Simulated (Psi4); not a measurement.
**GaGeH5 (SMILES [GaH2][GeH3]): revPBE/def2-SVPD**

What is the vertical singlet–triplet gap of GaGeH5 at revPBE/def2-SVPD? 

Program for the calculation: Psi4 1.11.

## 1. The system as given

GaGeH5 has 7 atoms, charge 0, and is taken as a singlet. SMILES: `[GaH2][GeH3]`. The shape is that of a PBE0-D4/def2-TZVP optimisation.

Bond lengths: Ga1–Ge2 2.444 Å, Ga1–H3 1.572 Å, Ga1–H4 1.572 Å, Ge2–H5 1.540 Å, Ge2–H6 1.543 Å, Ge2–H7 1.540 Å. Angles: Ga1–Ge2–H5 113.0°, Ga1–Ge2–H6 109.4°, Ga1–Ge2–H7 112.6°, Ge2–Ga1–H3 120.3°, Ge2–Ga1–H4 120.7°, H5–Ge2–H6 106.9°, H5–Ge2–H7 107.8°, H6–Ge2–H7 106.8°, H3–Ga1–H4 119.0°.

## 2. The energy at revPBE/def2-SVPD

gageh5.inp

```
memory 1600 mb

molecule geom {
  0 1
  Ga
  Ge 1 R2
  H 1 R3 2 A3
  H 1 R4 3 A4 2 D4
  H 2 R5 1 A5 4 D5
  H 2 R6 5 A6 1 D6
  H 2 R7 5 A7 6 D7

  R2 = 2.444126
  R3 = 1.57203
  A3 = 120.28611
  R4 = 1.571849
  A4 = 119.01676
  D4 = -178.82727
  R5 = 1.539878
  A5 = 112.98025
  D5 = -25.82577
  R6 = 1.543194
  A6 = 106.94644
  D6 = -120.47228
  R7 = 1.540163
  A7 = 107.76002
  D7 = -114.54564
  symmetry c1
}

set {
  basis def2-SVPD
  puream true
  e_convergence 1e-09
  d_convergence 1e-08
  scf_type pk
  dft_radial_points 99
  dft_spherical_points 590
}

e_tot = energy('revpbe')
print_variables()
```

The run is started by

```sh
$ psi4 -n 1 gageh5.inp gageh5.out
```

gageh5.out (excerpt; [...] marks lines left out):

```text
[...]
  Running in c1 symmetry.
[...]
  Nuclear repulsion =  294.590157864521188
[...]
  Multiplicity = 1
[...]
  Nalpha       = 34
  Nbeta        = 34
[...]
    Number of basis functions: 116
[...]
   @RKS iter   1: -4000.59276495895347   -2.74588e+00   3.13619e-02 DIIS/ADIIS
[...]
   @RKS iter  13: -4004.02911218842974   -2.04636e-11   2.74410e-09 DIIS
[...]
    Orbital Energies [Eh]
    ---------------------
    Doubly Occupied:
       1A   -397.034156     2A   -370.936639     3A    -49.143744
       4A    -45.333437     5A    -43.762450     6A    -43.762345
       7A    -43.762276     8A    -40.183385     9A    -40.179496
      10A    -40.179127    11A     -5.963178    12A     -5.279513
      13A     -4.178266    14A     -4.177963    15A     -4.177875
      16A     -3.613121    17A     -3.600685    18A     -3.599498
      19A     -1.082344    20A     -1.082053    21A     -1.080620
      22A     -1.079690    23A     -1.079642    24A     -0.742930
      25A     -0.738295    26A     -0.737204    27A     -0.732519
      28A     -0.730584    29A     -0.500056    30A     -0.396539
      31A     -0.303632    32A     -0.302435    33A     -0.268417
      34A     -0.239388
[...]
  @RKS Final Energy: -4004.02911218842974
   => Energetics <=
    Nuclear Repulsion Energy =            294.5901578645211885
    One-Electron Energy =               -6168.1471554959016430
    Two-Electron Energy =                2025.0934115086647580
    DFT Exchange-Correlation Energy =    -155.5655260657146357
    Empirical Dispersion Energy =           0.0000000000000000
    VV10 Nonlocal Energy =                  0.0000000000000000
    Total Energy =                      -4004.0291121884297354
[...]
 Multipole Moments:
 ------------------------------------------------------------------------------------
     Multipole            Electronic (a.u.)      Nuclear  (a.u.)        Total (a.u.)
 ------------------------------------------------------------------------------------
 L = 1.  Multiply by 2.5417464519 to convert [e a0] to [Debye]
 Dipole X            :         -0.1310577            0.1144594           -0.0165984
 Dipole Y            :         -0.0248663            0.0219504           -0.0029159
 Dipole Z            :          1.5488470           -1.6440693           -0.0952223
 Magnitude           :                                                    0.0967021
[...]
```

Wall time 14 s (1 thread of AMD EPYC 9R45 (Zen 5), shared host); peak memory 0.71 GiB.

## 3. The triplet, same level

calc.inp

```
memory 1600 mb

molecule m {
  0 3
  Ga    -0.366500    -1.359600     0.111400
  Ge     0.277800     0.987900    -0.107400
  H      0.529900    -2.354300     0.935000
  H     -1.693000    -1.891700    -0.542800
  H     -0.307500     1.657300    -1.364600
  H     -0.246100     1.779800     1.109100
  H      1.805500     1.180600    -0.140600
  units angstrom
  symmetry c1
  no_reorient
  no_com
}

set {
  basis def2-SVPD
  reference uks
  puream true
  e_convergence 1e-09
  d_convergence 1e-08
  scf_type pk
  dft_radial_points 99
  dft_spherical_points 590
  maxiter 100
}

e, wfn = energy('revpbe', return_wfn=True)
oeprop(wfn, 'QUADRUPOLE', 'WIBERG_LOWDIN_INDICES', 'LOWDIN_CHARGES')
```

The run is started by

```sh
$ psi4 -n 1 calc.inp calc.out
```

calc.out (excerpt; [...] marks lines left out):

```text
[...]
  Running in c1 symmetry.
[...]
  Nuclear repulsion =  294.590144747563386
[...]
  Multiplicity = 3
[...]
  Nalpha       = 35
  Nbeta        = 33
[...]
    Number of basis functions: 116
[...]
   @UKS iter   1: -4000.30886351978097   -2.46197e+00   3.14658e-02 DIIS/ADIIS
[...]
   @UKS iter  18: -4003.90069698994057   -3.63798e-12   7.78110e-09 DIIS
[...]
   @S^2 Observed:                2.003064313E+00
[...]
  @UKS Final Energy: -4003.90069698994057
   => Energetics <=
    Nuclear Repulsion Energy =            294.5901447475633859
    One-Electron Energy =               -6166.4874843170518943
    Two-Electron Energy =                2023.5109089978604970
    DFT Exchange-Correlation Energy =    -155.5142664183127295
    Empirical Dispersion Energy =           0.0000000000000000
    VV10 Nonlocal Energy =                  0.0000000000000000
    Total Energy =                      -4003.9006969899405703
[...]
 Multipole Moments:
 ------------------------------------------------------------------------------------
     Multipole            Electronic (a.u.)      Nuclear  (a.u.)        Total (a.u.)
 ------------------------------------------------------------------------------------
 L = 1.  Multiply by 2.5417464519 to convert [e a0] to [Debye]
 Dipole X            :          4.7274058           -4.5034063            0.2239995
 Dipole Y            :         20.0816421          -19.2054756            0.8761666
 Dipole Z            :         -0.0766322            0.0239995           -0.0526326
 Magnitude           :                                                    0.9058774
 L = 2.  Multiply by 1.3450342976 to convert [e a0^2] to [Debye ang]
 Quadrupole XX       :        -76.6952692           47.1220408          -29.5732284
 Quadrupole XY       :        -97.3285118           97.7335470            0.4050352
[...]
```

It took 28 s on 1 thread of AMD EPYC 9R45 (Zen 5), shared host; peak memory 0.71 GiB.

## 4. What came out

Level: revPBE/def2-SVPD.

| quantity | value |
| --- | --- |
| singlet: total energy | -4004.02911 Eh |
| singlet: dipole moment | 0.25 D |
| singlet: HOMO energy | -6.51 eV |
| singlet: LUMO energy | -2.80 eV |
| singlet: HOMO–LUMO gap | 3.72 eV |
| triplet: total energy | -4003.90070 Eh |
| triplet: dipole moment | 2.30 D |
| triplet: HOMO energy (highest over α and β) | -3.30 eV |
| triplet: ⟨S²⟩ | 2.003 |
| vertical energy of the triplet above the singlet | 3.494 eV |

What this shows: At this shape the triplet lies 3.49 eV (337 kJ/mol) above the singlet.
